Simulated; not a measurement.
# H3Pt27N slab: relaxing the atoms and nudged elastic band, part 2 of 3

The task, for H3Pt27N slab: 3 runs in a chain (relaxing the atoms and nudged elastic band).

DFT PBE, scalar-relativistic, plane waves, PAW. The steps go on from the part before.

### 3 Relaxing the atoms

input.yaml

```yaml
crystal:
  lattice:
    - [8.3240610281, 0.0, 0.0]
    - [4.1620305141, 7.208848313, 0.0]
    - [0.0, 0.0, 21.5310449126]
  atoms:
    - { symbol: Pt, position: [0.1111111111, 0.1111111111, 0.3947787966] }
    - { symbol: Pt, position: [0.4444444444, 0.1111111111, 0.3947787966] }
    - { symbol: Pt, position: [0.7777777778, 0.1111111111, 0.3947787966] }
    - { symbol: Pt, position: [0.1111111111, 0.4444444444, 0.3947787966] }
    - { symbol: Pt, position: [0.4444444444, 0.4444444444, 0.3947787966] }
    - { symbol: Pt, position: [0.7777777778, 0.4444444444, 0.3947787966] }
    - { symbol: Pt, position: [0.1111111111, 0.7777777778, 0.3947787966] }
    - { symbol: Pt, position: [0.4444444444, 0.7777777778, 0.3947787966] }
    - { symbol: Pt, position: [0.7777777778, 0.7777777778, 0.3947787966] }
    - { symbol: Pt, position: [-0.1111111111, 0.2222222222, 0.5] }
    - { symbol: Pt, position: [0.2222222222, 0.2222222222, 0.5] }
    - { symbol: Pt, position: [0.5555555556, 0.2222222222, 0.5] }
    - { symbol: Pt, position: [-0.1111111111, 0.5555555556, 0.5] }
    - { symbol: Pt, position: [0.2222222222, 0.5555555556, 0.5] }
    - { symbol: Pt, position: [0.5555555556, 0.5555555556, 0.5] }
    - { symbol: Pt, position: [-0.1111111111, 0.8888888889, 0.5] }
    - { symbol: Pt, position: [0.2222222222, 0.8888888889, 0.5] }
    - { symbol: Pt, position: [0.5555555556, 0.8888888889, 0.5] }
    - { symbol: Pt, position: [0.0, 0.0, 0.6052212034] }
    - { symbol: Pt, position: [0.3333333333, 0.0, 0.6052212034] }
    - { symbol: Pt, position: [0.6666666667, 0.0, 0.6052212034] }
    - { symbol: Pt, position: [0.0, 0.3333333333, 0.6052212034] }
    - { symbol: Pt, position: [0.3333333333, 0.3333333333, 0.6052212034] }
    - { symbol: Pt, position: [0.6666666667, 0.3333333333, 0.6052212034] }
    - { symbol: Pt, position: [0.0, 0.6666666667, 0.6052212034] }
    - { symbol: Pt, position: [0.3333333333, 0.6666666667, 0.6052212034] }
    - { symbol: Pt, position: [0.6666666667, 0.6666666667, 0.6052212034] }
    - { symbol: "N", position: [0.6666666667, 0.3333333333, 0.7050770167] }
    - { symbol: H, position: [0.7807936531, 0.3333333333, 0.7217970598] }
    - { symbol: H, position: [0.5525393575, 0.4474599971, 0.7217970598] }
    - { symbol: H, position: [0.6666679575, 0.2192057015, 0.7217970598] }
scf:
  occupations: { method: gaussian, width: 0.1 }
output:
  forces: true
hamiltonian:
  xc: pbe
kpoints:
  mp_grid: { grid: [3, 3, 1] }
efield:
  axis: 3
  dipole_correction: true
relax:
  f_tol: 0.02
  max_steps: 80
  constraints: [{ sites: [0, 1, 2, 3, 4, 5, 6, 7, 8] }]
```

Launch:

```bash
> dft run input.yaml --threads 8 --pin off --max-ram 24576MiB --backend cpu --events-out ev --progress --plain --runs-dir out
```

Log:

```text
Warning: the atoms were moved onto the symmetric positions of the space group found under crystal.symmetry.tolerance 1.0e-5 (fractional; no operation is sought that the atoms, as they stand in a round, miss by more than twice it, and no atom is moved by as much as it), and the run uses the moved positions. Before a round's move an operation carried an atom to 8.86e-6 Å from where it should land, the largest such distance. Atom 28 (counting from 0) moved farthest, by 4.65e-6 Å; the longest move in fractions of the cell, of whichever atom, is 0.07 of the tolerance, in 1 round. To run the atoms as typed, lower crystal.symmetry.tolerance until the operations that they miss are no longer found, or set crystal.symmetry.detect: false (a key that needs symmetry detection or time reversal refuses this as the deck is read). The positions used, in the order of the run's atom list: position: [0.11111111113333326, 0.11111111109999995, 0.3947787966]; position: [0.44444444443333325, 0.11111111109999998, 0.3947787966]; position: [0.7777777777999999, 0.11111111109999995, 0.3947787966]; position: [0.11111111109999992, 0.4444444444333333, 0.3947787966]; position: [0.44444444443333325, 0.4444444444333333, 0.3947787966]; position: [0.7777777777666666, 0.44444444446666664, 0.3947787966]; position: [0.11111111113333326, 0.7777777777666667, 0.3947787966]; position: [0.44444444443333325, 0.7777777778, 0.3947787966]; position: [0.7777777777666666, 0.7777777778, 0.3947787966]; position: [-0.11111111110000005, 0.22222222219999999, 0.5]; position: [0.22222222219999987, 0.22222222223333332, 0.5]; position: [0.5555555555333332, 0.22222222223333332, 0.5]; position: [-0.1111111111, 0.5555555555666666, 0.5]; position: [0.22222222219999987, 0.5555555555666667, 0.5]; position: [0.5555555555666666, 0.5555555555666666, 0.5]; position: [-0.11111111110000005, 0.8888888888666666, 0.5]; position: [0.22222222223333318, 0.8888888888666666, 0.5]; position: [0.5555555555666666, 0.8888888889, 0.5]; position: [3.333325640598003e-11, -3.333334743232939e-11, 0.6052212034]; position: [0.33333333333333326, -1.1340983687791931e-17, 0.6052212034]; position: [0.6666666666666666, -1.1340983687791931e-17, 0.6052212034]; position: [-7.968536566677715e-17, 0.3333333333333333, 0.6052212034]; position: [0.3333333332999999, 0.3333333333333333, 0.6052212034]; position: [0.6666666666666666, 0.3333333333333333, 0.6052212034]; position: [-7.968536566677715e-17, 0.6666666666666666, 0.6052212034]; position: [0.33333333333333326, 0.6666666666666666, 0.6052212034]; position: [0.6666666666666666, 0.6666666667, 0.6052212034]; position: [0.6666666666666666, 0.3333333333333333, 0.7050770167]; position: [0.7807933304, 0.3333339787333332, 0.7217970598]; position: [0.5525393575333333, 0.4474599970666667, 0.7217970598]; position: [0.6666673120666665, 0.21920602419999996, 0.7217970598]; The lattice was moved too: crystal.lattice keeps the space group found at crystal.symmetry.tolerance 1.0e-5 only nearly: the operation that it misses by the most changes a squared length by the fraction 1.24e-11. The run uses the lattice that is a stretch of the typed one, with no rotation, onto the one that keeps every operation to a double's rounding (on a very oblique basis the stretch itself rounds by more); the deck's lattice vector that moved farthest moved by 2.99e-11 Å. To run the lattice as typed, set crystal.symmetry.detect: false, as for the atoms. crystal.lattice made exact, in Å and degrees: [[8.32406102810773, -2.886733007834977e-11, 0.0], [4.1620305140788645, 7.208848312978872, 0.0], [0.0, 0.0, 21.5310449126]]. Pasted over the deck's crystal.lattice, beside positions in fractional coordinates, it runs the same cell (given as lengths and angles, that cell in the form's own orientation, a rigid turn of the misfit's size from the one run here, for which a checkpoint.post_process_only pass over this run's state can be refused: where this run relaxes nothing, give such a pass this deck's own crystal.lattice, as typed; behind a relaxation, as crystal.lattice, the state's own cell, identity.cell in its checkpoint.json), and a matrix so pasted ends this notice, except on a very skew basis of the lattice, where the rounding of the pasted numbers themselves can read as a misfit: the cell is then moved again, and that move is told again. The lattice as run is in this notice's lattice.as_run_ang field (Run.prep()["deck_notices"] in Python, the deck_notice line of an events file, deck_notices of dft run --dry-run=json, or deck_notices in record.json in the deck's checkpoint.write directory).
Warning: RAYON_NUM_THREADS=8 ignored (pool sized by the plan → 8); use --threads N
Engine: dft, x86_64-unknown-linux-gnu
Pseudopotentials: kind: paw
Pseudopotential: Pt, paw, valence charge 18, recommended cutoff 420 eV (normal), Pt.paw
Pseudopotential: N, paw, valence charge 5, recommended cutoff 420 eV (normal), N.paw
Pseudopotential: H, paw, valence charge 1, recommended cutoff 420 eV (normal), H.paw
Functional definition: PBE
  parameter kappa = 0.804
  parameter beta = 0.06672455060314922
  exchange = pbe_x(kappa = kappa, mu = beta*pi^2/3)
  correlation = pbe_c(beta = beta)
Crystal: 31 atoms, lattice volume = 1292.011 Å³
Basis set: ecut = 420 eV, 25187 PW (Γ), exchange–correlation on 120×120×288 points (8 copies of the dense FFT grid, shifted against one another)
Bands: 297, of which v1, the nominal top of the filled ones, is band 247 counted from 1 (246 counted from 0)
Symmetry: 3 space group operations
Space group: P3 (ITA 143), of the structure as read, at distance tolerance 1.1e-4 Å
k-points: 3 of 9 (time reversal used)
Non-local potential: Pt, projectors of the file, l = 0: 3, l = 1: 2, l = 2: 2, l = 3: 1
Non-local potential: N, projectors of the file, l = 0: 2, l = 1: 2, l = 2: 1
Non-local potential: H, projectors of the file, l = 0: 2, l = 1: 1
PAW form: soft (Blöchl's): semilocal exchange-correlation on the pseudo side does not see the compensation charge
PAW one-centre angular grid: Pt, 590 points (default); XC on 64 Gauss nodes
PAW one-centre angular grid: N, 110 points (default); XC on 64 Gauss nodes
PAW one-centre angular grid: H, 110 points (default); XC on 64 Gauss nodes
Initial density: superposition of atomic densities (neutral atoms: chi_scale 0, normalization atom), corrected by the library's trained network
Initial wavefunctions: pseudopotential atomic-orbital guess
Functional: x = pbe(κ = 0.804, μ = 0.2195149727645171), c = pbe(β = 0.06672455060314922)
SCF iter   1: F=—  HF=-338544.232127 eV  |F-HF|=—  |Δ(HF+E_count)|=         —  Δρ=9.53e-3  dr2=2.37e0  ethr=1.77e-3  p=0.401 e·Å  D=5.62e-2 V/Å  ΔV_dip=-1.21 eV  dr2_dipole=2.50e-2  V_vac-E_F(+/−)=4.09/5.30 eV  ⟨swp⟩=7.0  Hψ=3714  notcnv=0  defer=63
efield: sawtooth ramp at fractional position 0.0083 (placed from the atoms, in the widest stretch of the axis that holds none; the zero of the levels goes with the place), width 0.1000; the density the first Hamiltonian is built on has a dipole p = 0.401 e·Å; the dipole correction subtracts the counter field D = 5.62e-2 V/Å, which shifts the + side's vacuum level by -1.21 eV against the − side's; the planar-averaged density in the ramp window peaks in size at 9.6e-5 e/Å³
preconditioner: auto → LDOS  [metal: Δε(μ)=0.047 eV  Ē_g=7.071 eV  σ=0.100 eV  W_gap=0.26  n_scr=260 (ndim 8)  ℏωp=17.2 eV  f_vac=0.604  D(μ)=37.23/eV (n_scr^D=236)  β→1.0]
SCF iter   2: F=—  HF=-338544.125382 eV  |F-HF|=—  |Δ(HF+E_count)|=   1.07e-1  Δρ=5.50e-3  dr2=5.73e-1  ethr=4.80e-4  p=0.574 e·Å  D=8.04e-2 V/Å  ΔV_dip=-1.73 eV  dr2_dipole=1.03e-2  V_vac-E_F(+/−)=4.09/5.82 eV  ⟨swp⟩=2.3  Hψ=1363  notcnv=0  defer=96
SCF iter   3: F=—  HF=-338544.073684 eV  |F-HF|=—  |Δ(HF+E_count)|=   5.17e-2  Δρ=2.08e-3  dr2=3.87e-1  ethr=1.16e-4  p=0.566 e·Å  D=7.93e-2 V/Å  ΔV_dip=-1.71 eV  dr2_dipole=2.75e-3  V_vac-E_F(+/−)=3.96/5.67 eV  ⟨swp⟩=2.0  Hψ=1263  notcnv=0  defer=96
SCF iter   4: F=—  HF=-338544.051043 eV  |F-HF|=—  |Δ(HF+E_count)|=   2.26e-2  Δρ=1.40e-3  dr2=1.19e-1  ethr=7.83e-5  p=0.572 e·Å  D=8.02e-2 V/Å  ΔV_dip=-1.73 eV  dr2_dipole=1.16e-3  V_vac-E_F(+/−)=3.99/5.71 eV  ⟨swp⟩=2.0  Hψ=971  notcnv=0  defer=96
SCF iter   5: F=—  HF=-338544.043684 eV  |F-HF|=—  |Δ(HF+E_count)|=   7.36e-3  Δρ=5.54e-4  dr2=1.75e-2  ethr=2.42e-5  p=0.583 e·Å  D=8.17e-2 V/Å  ΔV_dip=-1.76 eV  dr2_dipole=2.27e-4  V_vac-E_F(+/−)=3.99/5.75 eV  ⟨swp⟩=2.0  Hψ=1074  notcnv=0  defer=96
SCF iter   6: F=—  HF=-338544.043360 eV  |F-HF|=—  |Δ(HF+E_count)|=   3.25e-4  Δρ=1.59e-4  dr2=1.15e-3  ethr=3.55e-6  p=0.581 e·Å  D=8.14e-2 V/Å  ΔV_dip=-1.75 eV  dr2_dipole=3.23e-6  V_vac-E_F(+/−)=4.00/5.76 eV  ⟨swp⟩=2.0  Hψ=1156  notcnv=0  defer=96
SCF iter   7: F=—  HF=-338544.041944 eV  |F-HF|=—  |Δ(HF+E_count)|=   1.42e-3  Δρ=7.82e-5  dr2=1.65e-4  ethr=2.32e-7  p=0.581 e·Å  D=8.13e-2 V/Å  ΔV_dip=-1.75 eV  dr2_dipole=2.86e-6  V_vac-E_F(+/−)=4.00/5.75 eV  ⟨swp⟩=2.0  Hψ=1162  notcnv=0  defer=90
SCF iter   8: F=—  HF=-338544.041975 eV  |F-HF|=—  |Δ(HF+E_count)|=   3.09e-5  Δρ=3.12e-5  dr2=2.93e-5  ethr=3.34e-8  p=0.580 e·Å  D=8.12e-2 V/Å  ΔV_dip=-1.75 eV  dr2_dipole=1.49e-7  V_vac-E_F(+/−)=4.00/5.75 eV  ⟨swp⟩=2.0  Hψ=1152  notcnv=0  defer=90
SCF iter   9: F=-338544.041979 eV  HF=-338544.041979 eV  |F-HF|=2.05e-7  |Δ(HF+E_count)|=   3.88e-6  Δρ=1.45e-5  dr2=5.92e-6  ethr=2.02e-9  p=0.580 e·Å  D=8.12e-2 V/Å  ΔV_dip=-1.75 eV  dr2_dipole=2.87e-7  V_vac-E_F(+/−)=4.00/5.75 eV  ⟨swp⟩=4.3  Hψ=2831  notcnv=0
SCF 1 converged in 9 iterations: F = -338544.041979 eV  dr2 = 5.92e-6
relax step   1: F+E_penalty+E_count = -338544.04197887 eV  Δ(F+E_penalty+E_count) = +0.000e0 eV  max|allowed force component| = 1.327e0 eV/Å  Δτ_max = 0.0000 Å  (9 SCF iters, dr2 threshold 1.00e-5 eV, accepted)
[... 15 lines left out ...]
relax step   2: F+E_penalty+E_count = -338544.45429037 eV  Δ(F+E_penalty+E_count) = -4.123e-1 eV  max|allowed force component| = 2.122e-1 eV/Å  Δτ_max = 0.1945 Å  (9 SCF iters, dr2 threshold 1.00e-4 eV, accepted)
[... 11 lines left out ...]
relax step   3: F+E_penalty+E_count = -338544.47311382 eV  Δ(F+E_penalty+E_count) = -1.882e-2 eV  max|allowed force component| = 4.191e-2 eV/Å  Δτ_max = 0.0436 Å  (8 SCF iters, dr2 threshold 2.81e-6 eV, accepted)
[... 10 lines left out ...]
relax step   4: F+E_penalty+E_count = -338544.47386733 eV  Δ(F+E_penalty+E_count) = -7.535e-4 eV  max|allowed force component| = 1.439e-2 eV/Å  Δτ_max = 0.0045 Å  (7 SCF iters, accepted)
SCF converged after 7 iterations
Free energy (F): -338544.473867 eV
Harris-Foulkes:  -338544.473867 eV  (|F-HF|=1.11e-7)
Internal energy: -338544.268651 eV  (E = F + TS)
E sigma→0 (E₀):  -338544.371259 eV
Entropy (-TS):   -0.205216 eV (-6.620 meV/atom)
Fermi energy:    4.065727 eV
Dipole field:    D = 0.083131 V/Å  (p = 0.593562 e·Å, saw-weighted, corrected)
Work function:   Φ+ = 4.0306 eV   Φ− = 5.8205 eV
Levels:          The Fermi level and band energies are counted from a zero that moves with the ramp; work functions are not
--- Per-component energies (eV) ---
  E_band       = -12639.742231
  E_kinetic    = 17342.953886
  E_local      = -645123.611960  (includes V_loc(G=0)·N_el)
  E_nonlocal   = 5452.704353
  E_hartree    = 312852.401430
  E_xc         = -7127.309789
  E_vxc        = -8248.867279  (∫ρ·V_xc dr)
  E_paw        = -255387.524522  (= ΣΔE_a)
  E_vpaw       = -7813.050378  (= ΣTr[D̂ρ^β])
  E_aug_tail   = 0.001802  (compensation charges beyond the density's cutoff)
  E_efield     = 0.024672  (sawtooth field / dipole correction)
  E_vefield    = 45.225649  (∫n·V_field dr)
  E_ewald      = 233446.091477
  E_smearing   = -0.205216  (= −TS)
  E_closure    = 0.000000  (closes the sum)
  Σ components = -338544.473867   (vs F -338544.473867, Δ=0.00e0)
--- Forces (eV/Å), atoms counted from 1 ---
  atom   1  Pt    -0.09759161     0.06093828    -0.12840818
  atom   2  Pt     0.10156990     0.05404767    -0.12840818
  atom   3  Pt    -0.00079840     0.04890302     0.18156932
  atom   4  Pt    -0.00117580     0.05185866    -0.04945271
  atom   5  Pt     0.04275046    -0.02376008     0.18156932
  atom   6  Pt    -0.04195206    -0.02514294     0.18156932
  atom   7  Pt    -0.04432301    -0.02694761    -0.04945271
  atom   8  Pt    -0.00397829    -0.11498595    -0.12840818
  atom   9  Pt     0.04549882    -0.02491105    -0.04945271
  atom  10  Pt     0.00174552    -0.00063072    -0.00481661
  atom  11  Pt    -0.00029673     0.00149339    -0.00339088
  atom  12  Pt    -0.00141898    -0.00119631    -0.00481661
  atom  13  Pt     0.00184734     0.00080104    -0.00316077
  atom  14  Pt    -0.00161739     0.00119932    -0.00316077
  atom  15  Pt    -0.00032654     0.00182703    -0.00481661
  atom  16  Pt    -0.00022995    -0.00200037    -0.00316077
  atom  17  Pt    -0.00114494    -0.00100367    -0.00339088
  atom  18  Pt     0.00144168    -0.00048972    -0.00339088
  atom  19  Pt    -0.00166543     0.00635573     0.00382640
  atom  20  Pt    -0.00000000    -0.00000000    -0.00605369
  atom  21  Pt     0.00160597     0.00672090     0.00407771
  atom  22  Pt    -0.00662345    -0.00196964     0.00407771
  atom  23  Pt     0.00633694    -0.00173556     0.00382640
  atom  24  Pt    -0.00000000     0.00000000     0.01167488
  atom  25  Pt    -0.00000000     0.00000000    -0.00480188
  atom  26  Pt     0.00501748    -0.00475126     0.00407771
  atom  27  Pt    -0.00467151    -0.00462017     0.00382640
  atom  28  N      0.00000000     0.00000000     0.01439050
  atom  29  H      0.00379637     0.00049253    -0.00529146
  atom  30  H     -0.00232473     0.00304149    -0.00529146
  atom  31  H     -0.00147165    -0.00353402    -0.00529146
  max |Σ_I F_I| component: 6.82e-5 eV/Å
--- Relaxed structure (4 steps of the walk, 4 accepted, 0 SCFs on fresh bases) ---
  F+E_penalty+E_count = -338544.47386733 eV   max|allowed force component| = 1.439e-2 eV/Å
  atoms:
    - { symbol: Pt, position: [0.11111111113333326, 0.11111111109999998, 0.3947787966] }
    - { symbol: Pt, position: [0.44444444443333325, 0.11111111109999998, 0.3947787966] }
    - { symbol: Pt, position: [0.7777777777999999, 0.11111111109999997, 0.3947787966] }
    - { symbol: Pt, position: [0.11111111109999997, 0.4444444444333333, 0.3947787966] }
    - { symbol: Pt, position: [0.4444444444333333, 0.44444444443333336, 0.3947787966] }
    - { symbol: Pt, position: [0.7777777777666665, 0.4444444444666667, 0.3947787966] }
    - { symbol: Pt, position: [0.11111111113333333, 0.7777777777666667, 0.3947787966] }
    - { symbol: Pt, position: [0.4444444444333332, 0.7777777778, 0.3947787966] }
    - { symbol: Pt, position: [0.7777777777666666, 0.7777777778, 0.3947787966] }
    - { symbol: Pt, position: [-0.11060878058203398, 0.221964490463662, 0.5048197020969492] }
    - { symbol: Pt, position: [0.22246033226795675, 0.22177602482002798, 0.5027238063036228] }
    - { symbol: Pt, position: [0.5552978237969952, 0.2219776234517052, 0.5048197020969492] }
    - { symbol: Pt, position: [-0.11104086262360996, 0.5556489886151068, 0.5034674195208042] }
    - { symbol: Pt, position: [0.2220585406751696, 0.5556258040430568, 0.5034674195208042] }
    - { symbol: Pt, position: [0.5553109567850386, 0.5560578860846327, 0.5048197020969492] }
    - { symbol: Pt, position: [-0.11101767805155982, 0.8887252073418362, 0.5034674195208042] }
    - { symbol: Pt, position: [0.22243030957868165, 0.8891269989346234, 0.5027238063036228] }
    - { symbol: Pt, position: [0.555109358153361, 0.8890969762453484, 0.5027238063036228] }
    - { symbol: Pt, position: [0.002410792784088058, -0.002472782564506793, 0.6120699094432503] }
    - { symbol: Pt, position: [0.3333333333333333, -9.969400952064149e-18, 0.6123854939080727] }
    - { symbol: Pt, position: [0.6668141333812331, -0.00250785603892443, 0.6121507864505091] }
    - { symbol: Pt, position: [0.00236038932435792, 0.3334808000478997, 0.6121507864505091] }
    - { symbol: Pt, position: [0.3308605507688266, 0.333395323113752, 0.6120699094432503] }
    - { symbol: Pt, position: [0.6666666666666667, 0.3333333333333333, 0.6157821983768772] }
    - { symbol: Pt, position: [0.0, 0.6666666666666666, 0.6133531584315136] }
    - { symbol: Pt, position: [0.33082547729440903, 0.6690270559910245, 0.6121507864505091] }
    - { symbol: Pt, position: [0.6667286564470855, 0.6690774594507547, 0.6120699094432503] }
    - { symbol: N, position: [0.6666666666666667, 0.3333333333333333, 0.7130886776919171] }
    - { symbol: H, position: [0.7823223871503143, 0.33484929574032146, 0.7283448188047909] }
    - { symbol: H, position: [0.5494949837760308, 0.44898905381698107, 0.7283448188047909] }
    - { symbol: H, position: [0.6681826290736547, 0.21616165044269756, 0.7283448188047909] }
```

It took 58 s on 8 threads of Intel Xeon Platinum 8259CL at 2.50GHz (Skylake/Cascade Lake), shared host; peak memory 4.6 GiB.

Relaxation path:

| step | energy from step 1 (eV/cell) | largest force component (eV/Å) |
| --- | --- | --- |
| 1 | 0.0000 | 1.3272 |
| 2 | -0.4123 | 0.2122 |
| 3 | -0.4311 | 0.0419 |
| 4 | -0.4319 | 0.0144 |

Step 1 is the start.

(Continued in part 3 of 3.)
